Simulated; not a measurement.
# CuAgOsPd: the cost of one run

All numbers below are computed with an electronic-structure code (DFT PBE, scalar-relativistic, plane waves, PAW).

## (1) The system as given

The cell holds 16 atoms (Ag4Cu4Os4Pd4): a = 6.758 Å, b = 6.758 Å, c = 6.758 Å, α = 109.47°, β = 109.47°, γ = 109.47°.

The sites of an ideal fcc lattice, at a guessed lattice constant, take 4 Cu, 4 Ag, 4 Os, 4 Pd (sublattices apart by semicolons), with a shake of 0.02 Å. Warren-Cowley parameters of the first shell (negative: unlike neighbours preferred): Ag-Cu -0.33, Ag-Os -0.08, Ag-Pd -0.08, Cu-Os -0.25, Cu-Pd +0.08, Os-Pd -0.17. In a cell this small the draw can fall short of the order aimed at.

Structure file:

```xyz
16
Lattice="-3.9018 3.9018 -3.9018 3.9018 3.9018 3.9018 3.9018 -3.9018 -3.9018" Properties=species:S:1:pos:R:3 pbc="T T T"
Cu    1.9507    1.9334   -3.9470
Cu    1.9433   -0.0105   -1.9568
Cu   -1.9583    1.9882   -3.8913
Cu    1.9697    1.9410    0.0082
Pd    5.8390    1.9619    0.0071
Pd    3.8986    1.9295   -1.9208
Pd    1.9342    0.0007   -5.8628
Pd    5.8287    0.0040   -1.9142
Ag    3.8772   -1.9159   -1.9586
Ag   -0.0207    1.9650   -1.9766
Ag    0.0063    5.8539   -1.9351
Ag    0.0383    3.8997   -0.0109
Os    3.9240    3.8777    0.0238
Os    3.8957    0.0137   -0.0058
Os    1.9433    3.8889   -1.9733
Os    0.0179    0.0166   -0.0119
```

## (2) Relaxation without symmetry, coarse mesh

A cheap relaxation: coarse mesh, no symmetry, loose thresholds.

Input file input.yaml:

```yaml
crystal:
  lattice:
    - [-3.90177434, 3.90177434, -3.90177434]
    - [3.90177434, 3.90177434, 3.90177434]
    - [3.90177434, -3.90177434, -3.90177434]
  atoms:
    - { symbol: Cu, position: [0.7535521366, 0.4977327343, 0.7557684597] }
    - { symbol: Cu, position: [0.2494168182, 0.2476898664, 0.4997890845] }
    - { symbol: Cu, position: [0.7534365506, 0.0038220807, 0.2477082344] }
    - { symbol: Cu, position: [0.2476844773, 0.5011403134, 0.2513658829] }
    - { symbol: Pd, position: [0.2505112974, 0.9996656158, 0.7473452583] }
    - { symbol: Pd, position: [0.4934114614, 0.7468580608, 0.745739437] }
    - { symbol: Pd, position: [0.7513971157, 0.2479585876, 0.9991656227] }
    - { symbol: Pd, position: [0.2458165041, 0.7474420439, 0.9922338861] }
    - { symbol: Ag, position: [0.005476091, 0.251335982, 0.7478438376] }
    - { symbol: Ag, position: [0.5051007989, 0.2491647349, 0.2506434552] }
    - { symbol: Ag, position: [0.9981295682, 0.7509633996, 0.2487821161] }
    - { symbol: Ag, position: [0.501131619, 0.5046397576, 0.0062974643] }
    - { symbol: Os, position: [0.4938646227, 0.9997623148, 0.4997960311] }
    - { symbol: Os, position: [0.0025022051, 0.500980908, 0.4999627246] }
    - { symbol: Os, position: [0.7512304976, 0.7473847258, 0.5019051386] }
    - { symbol: Os, position: [0.0036538756, 0.0044195229, 0.0038275853] }
  symmetry: { detect: false }
basis:
  ecutwfc: 420
kpoints:
  mp_grid: { grid: [3, 3, 3], shift: [0.0, 0.0, 0.0] }
hamiltonian:
  xc: pbe
scf:
  occupations: { method: gaussian, width: 0.1 }
  lower_state_search: "off"
output:
  forces: true
  stress: true
  eigenvalues: true
relax:
  adjacent_minimum: "off"
  f_tol: 0.04
  max_steps: 50
  cell: { stress_tol: 0.3 }
```

Started as:

```console
$ dft run input.yaml --threads 4 --pin off --max-ram 9216MiB --backend cpu --events-out ev --progress --plain --runs-dir out
```

Q: Estimate wall time and peak memory on 4 threads of AMD EPYC 9R45 (Zen 5), shared host.

About 70 s, with a peak of 1.5 GiB.
